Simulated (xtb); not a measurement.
**doublet C5H12Si+: levels of theory compared**

We compute a comparison of 3 runs (GFN2-xTB, GFN0-xTB, GFN1-xTB) of doublet C5H12Si+. 

The results are computed with xtb 6.7.1.

5 further runs of the same task are left out: 5 set aside as unsound or not needed.

### 1 The system as given

C5H12Si+: 18 atoms, total charge +1, spin state doublet. As SMILES of the parent species, `CC/C=C\C[SiH3]`. The coordinates come from a GFN2-xTB relaxation. This is one conformer, not always the lowest. That shape belongs to the parent species and isn't relaxed for this state.

Some bond lengths: C1–C2 1.530 Å, C2–C3 1.498 Å, C3–C4 1.326 Å, C4–C5 1.490 Å, C5–Si6 1.910 Å, C1–H7 1.088 Å, C1–H8 1.088 Å, C1–H9 1.088 Å, C2–H10 1.091 Å, C2–H11 1.094 Å, C3–H12 1.083 Å, C4–H13 1.083 Å, C5–H14 1.091 Å, C5–H15 1.089 Å, Si6–H16 1.463 Å, Si6–H17 1.464 Å. Some angles: C1–C2–C3 110.9°, C2–C3–C4 126.7°, C3–C4–C5 126.9°, C4–C5–Si6 110.9°, C1–C2–H10 109.6°, C1–C2–H11 108.9°, C3–C2–H10 110.8°, C3–C2–H11 108.8°, C2–C1–H7 110.6°, C2–C1–H8 110.2°.

### 2 Energy and gradient at GFN2-xTB (run 1)

coord

```
$coord
     -3.126570770455     -3.990005534057     -0.477647175260  c
     -2.053300817973     -1.738113397647      0.984226057489  c
      0.770573621839     -1.873247712819      1.120418619291  c
      2.400500198851     -0.351583545487     -0.021939720307  c
      1.792235153856      1.873720144350     -1.636975255457  c
      1.704532964412      4.901873978234      0.323842365977  si
     -5.179323567852     -3.897919180004     -0.545412754089  h
     -2.406301658053     -3.996222733007     -2.404071781226  h
     -2.580969043753     -5.757768734600      0.419594788712  h
     -2.659279294357      0.018084679013      0.092029662269  h
     -2.814539192756     -1.763813672942      2.906587752287  h
      1.488575062890     -3.428643491476      2.240138039915  h
      4.401285527821     -0.673838541519      0.263919150565  h
      3.227992371563      2.058724331951     -3.104347591229  h
     -0.015457959699      1.618663809309     -2.588792509909  h
     -0.261424712081      4.682420083381      2.255312540696  h
      4.162065097705      5.288663121423      1.532889140513  h
      1.149407018042      7.029006395897     -1.359790227497  h
$end
```

Run with:

```
$ xtb coord --grad --chrg 1 --uhf 1 --gfn 2 > run.log
```

What it wrote:

```text
* xtb version 6.7.1
[...]
          :  # basis functions                  42          :
[...]
          :  # electrons                        35          :
[...]
          :  Hamiltonian                  GFN2-xTB          :
[...]
          :  net charge                          1          :
          :  unpaired electrons                  1          :
[...]
   *** convergence criteria satisfied after 13 iterations ***
[...]
         ::                     SUMMARY                     ::
         :::::::::::::::::::::::::::::::::::::::::::::::::::::
         :: total energy             -18.050127175864 Eh    ::
         :: gradient norm              0.105275594748 Eh/a0 ::
         :: HOMO-LUMO gap              4.521381560665 eV    ::
         ::.................................................::
         :: SCC energy               -18.340626164704 Eh    ::
         :: -> isotropic ES            0.094765026002 Eh    ::
         :: -> anisotropic ES         -0.008605581941 Eh    ::
         :: -> anisotropic XC          0.012919072938 Eh    ::
         :: -> dispersion             -0.009949581820 Eh    ::
         :: repulsion energy           0.290498988840 Eh    ::
         :: add. restraining           0.000000000000 Eh    ::
         :: total charge               1.000000000136 e     ::
         :::::::::::::::::::::::::::::::::::::::::::::::::::::
[...]
        18        1.0000           -0.5723161             -15.5735 (HOMO)
        19                         -0.4061583             -11.0521 (LUMO)
[...]
     #   Z          covCN         q      C6AA      α(0)
     1   6 c        3.753    -0.106    22.590     6.778
     2   6 c        3.803    -0.057    21.605     6.617
     3   6 c        2.890     0.018    27.617     8.616
     4   6 c        2.913    -0.002    28.067     8.687
     5   6 c        3.703    -0.120    22.965     6.852
     6  14 si       3.654     0.512    97.194    18.900
     7   1 h        0.925     0.090     1.880     2.144
     8   1 h        0.925     0.071     2.078     2.254
     9   1 h        0.925     0.077     2.010     2.217
    10   1 h        0.924     0.070     2.084     2.258
    11   1 h        0.924     0.118     1.627     1.995
    12   1 h        0.925     0.107     1.726     2.055
    13   1 h        0.925     0.094     1.844     2.123
    14   1 h        0.924     0.101     1.772     2.082
[...]
          | TOTAL ENERGY              -18.050127175864 Eh   |
          | GRADIENT NORM               0.105275594748 Eh/α |
          | HOMO-LUMO GAP               4.521381560665 eV   |
           -------------------------------------------------
[...]
```

Standard error:

```text
normal termination of xtb
```

Run time: 0.05 s. Hardware: 1 thread of Intel Xeon Platinum 8259CL at 2.50GHz (Skylake/Cascade Lake), shared host.

### 3 Energy and gradient at GFN0-xTB (run 2)

input.inp

```
$chrg 1
$spin 1
$end
```

coord

```
$coord angs
    -1.6545100    -2.1114200    -0.2527600  C
    -1.0865600    -0.9197700     0.5208300  C
     0.4077700    -0.9912800     0.5929000  C
     1.2702900    -0.1860500    -0.0116100  C
     0.9484100     0.9915300    -0.8662500  C
     0.9020000     2.5939600     0.1713700  Si
    -2.7407800    -2.0626900    -0.2886200  H
    -1.2733600    -2.1147100    -1.2721800  H
    -1.3657900    -3.0468800     0.2220400  H
    -1.4072300     0.0095700     0.0487000  H
    -1.4893900    -0.9333700     1.5381000  H
     0.7877200    -1.8143600     1.1854300  H
     2.3290600    -0.3565800     0.1396600  H
     1.7081800     1.0894300    -1.6427500  H
    -0.0081800     0.8565600    -1.3699300  H
    -0.1383400     2.4778300     1.1934600  H
     2.2024700     2.7986400     0.8111700  H
     0.6082400     3.7195900    -0.7195700  H
$end
```

Run with:

```
$ xtb --input input.inp --json --gfn 0 --grad -- coord | tee out.txt
```

What it wrote:

```text
* xtb version 6.7.1
[...]
          :  # basis functions                  54          :
[...]
          :  # electrons                        35          :
[...]
 Zeroth order Hamiltonian       ...        0 min,  0.001 sec (  9.593%)
[...]
         ::                     SUMMARY                     ::
         :::::::::::::::::::::::::::::::::::::::::::::::::::::
         :: total energy             -17.341256397965 Eh    ::
         :: gradient norm              0.088215929329 Eh/a0 ::
         :: HOMO-LUMO gap              4.227914948930 eV    ::
         ::.................................................::
         :: H0 energy                -18.921450213259 Eh    ::
         :: repulsion energy           0.308992497723 Eh    ::
         :: electrostat energy         1.276067578908 Eh    ::
         :: -> Gsolv                   0.000000000000 Eh    ::
         ::    -> Gsasa                0.000000000000 Eh    ::
         ::    -> Gshift               0.000000000000 Eh    ::
         :: dispersion energy         -0.004866261337 Eh    ::
         :: short-range corr.          0.000000000000 Eh    ::
         :: add. restraining           0.000000000000 Eh    ::
         :: total charge               1.000000000000 e     ::
         :::::::::::::::::::::::::::::::::::::::::::::::::::::
[...]
        18        1.0000           -0.4141994             -11.2709 (HOMO)
        19                         -0.2588264              -7.0430 (LUMO)
[...]
     #   Z          covCN         q      C6AA      α(0)
     1   6 C        3.753    -0.406    32.912     8.279
     2   6 C        3.803    -0.062    24.272     7.100
     3   6 C        2.890    -0.127    32.923     9.377
     4   6 C        2.913    -0.058    31.026     9.105
     5   6 C        3.703    -0.396    32.720     8.274
     6  14 Si       3.654     0.506   137.430    21.690
     7   1 H        0.925     0.208     1.060     1.610
     8   1 H        0.925     0.206     1.068     1.616
     9   1 H        0.925     0.208     1.060     1.610
    10   1 H        0.924     0.118     1.633     1.998
    11   1 H        0.924     0.140     1.458     1.888
    12   1 H        0.925     0.168     1.273     1.765
    13   1 H        0.925     0.161     1.321     1.798
    14   1 H        0.924     0.195     1.127     1.660
[...]
          | TOTAL ENERGY              -17.341256397965 Eh   |
          | GRADIENT NORM               0.088215929329 Eh/α |
          | HOMO-LUMO GAP               4.227914948930 eV   |
           -------------------------------------------------
[...]
```

Standard error:

```text
normal termination of xtb
```

Wall time 0.055 s (1 thread of Intel Xeon Platinum 8259CL at 2.50GHz (Skylake/Cascade Lake), shared host).

### 4 Energy and forces at GFN1-xTB (run 3)

in.coord

```
$coord angs
    -1.6545100    -2.1114200    -0.2527600  C
    -1.0865600    -0.9197700     0.5208300  C
     0.4077700    -0.9912800     0.5929000  C
     1.2702900    -0.1860500    -0.0116100  C
     0.9484100     0.9915300    -0.8662500  C
     0.9020000     2.5939600     0.1713700  Si
    -2.7407800    -2.0626900    -0.2886200  H
    -1.2733600    -2.1147100    -1.2721800  H
    -1.3657900    -3.0468800     0.2220400  H
    -1.4072300     0.0095700     0.0487000  H
    -1.4893900    -0.9333700     1.5381000  H
     0.7877200    -1.8143600     1.1854300  H
     2.3290600    -0.3565800     0.1396600  H
     1.7081800     1.0894300    -1.6427500  H
    -0.0081800     0.8565600    -1.3699300  H
    -0.1383400     2.4778300     1.1934600  H
     2.2024700     2.7986400     0.8111700  H
     0.6082400     3.7195900    -0.7195700  H
$end
```

Run with:

```
$ xtb in.coord --gfn 1 --json -c 1 -u 1 --grad --parallel 1 | tee in.out
```

What it wrote:

```text
* xtb version 6.7.1
[...]
          :  # basis functions                  54          :
[...]
          :  # electrons                        35          :
[...]
          :  Hamiltonian                  GFN1-xTB          :
[...]
          :  net charge                          1          :
          :  unpaired electrons                  1          :
[...]
   *** convergence criteria satisfied after 11 iterations ***
[...]
         ::                     SUMMARY                     ::
         :::::::::::::::::::::::::::::::::::::::::::::::::::::
         :: total energy             -18.368130727960 Eh    ::
         :: gradient norm              0.102280638298 Eh/a0 ::
         :: HOMO-LUMO gap              4.517943819532 eV    ::
         ::.................................................::
         :: SCC energy               -18.641851507221 Eh    ::
         :: -> electrostatic           0.094573968464 Eh    ::
         :: repulsion energy           0.280845706136 Eh    ::
         :: dispersion energy         -0.007124926875 Eh    ::
         :: halogen bond corr.         0.000000000000 Eh    ::
         :: add. restraining           0.000000000000 Eh    ::
         :: total charge               1.000000000359 e     ::
         :::::::::::::::::::::::::::::::::::::::::::::::::::::
[...]
        18        1.0000           -0.6092986             -16.5799 (HOMO)
        19                         -0.4432672             -12.0619 (LUMO)
[...]
     #   Z sym  total        # sym  WBO       # sym  WBO       # sym  WBO
 ---------------------------------------------------------------------------
     1   6 C    3.965 --     9 H    0.984     8 H    0.983     7 H    0.974
                             2 C    0.933
     2   6 C    3.990 --     3 C    1.092    10 H    0.971     1 C    0.933
                            11 H    0.924
     3   6 C    3.867 --     4 C    1.577     2 C    1.092    12 H    0.961
     4   6 C    3.945 --     3 C    1.577     5 C    1.199    13 H    0.961
                             6 Si   0.124
     5   6 C    3.926 --     4 C    1.199    15 H    0.910    14 H    0.902
                             6 Si   0.735
     6  14 Si   3.769 --    16 H    0.916    17 H    0.913    18 H    0.905
                             5 C    0.735     4 C    0.124
     7   1 H    0.994 --     1 C    0.974
     8   1 H    0.999 --     1 C    0.983
[...]
          | TOTAL ENERGY              -18.368130727960 Eh   |
          | GRADIENT NORM               0.102280638298 Eh/α |
          | HOMO-LUMO GAP               4.517943819532 eV   |
           -------------------------------------------------
[...]
```

Standard error:

```text
normal termination of xtb
```

Wall time 0.068 s (1 thread of Intel Xeon Platinum 8259CL at 2.50GHz (Skylake/Cascade Lake), shared host).

### 5 All runs side by side

```csv
run,level,energy (Eh),HOMO energy (eV),LUMO energy (eV),dispersion energy (kJ/mol),wall time
1,GFN2-xTB,-18.050127,-15.57,-11.05,-26.12,0.05 s
2,GFN0-xTB,-17.341256,-11.27,-7.04,-12.78,0.055 s
3,GFN1-xTB,-18.368131,-16.58,-12.06,-18.71,0.068 s
```

### 6 Results

| quantity | value |
| --- | --- |
| run 3: total energy | -18.36813 Eh |
| run 3: HOMO energy (partly filled) | -16.58 eV |
| run 3: LUMO energy | -12.06 eV |
| run 3: dispersion energy | -18.71 kJ/mol |
| run 3: largest force on an atom | 3.149 eV/Å |

**Reading.** Force-field and semi-empirical energies have zeros of their own, so their totals don't compare. All runs together took 0.17 s, the longest 0.068 s.
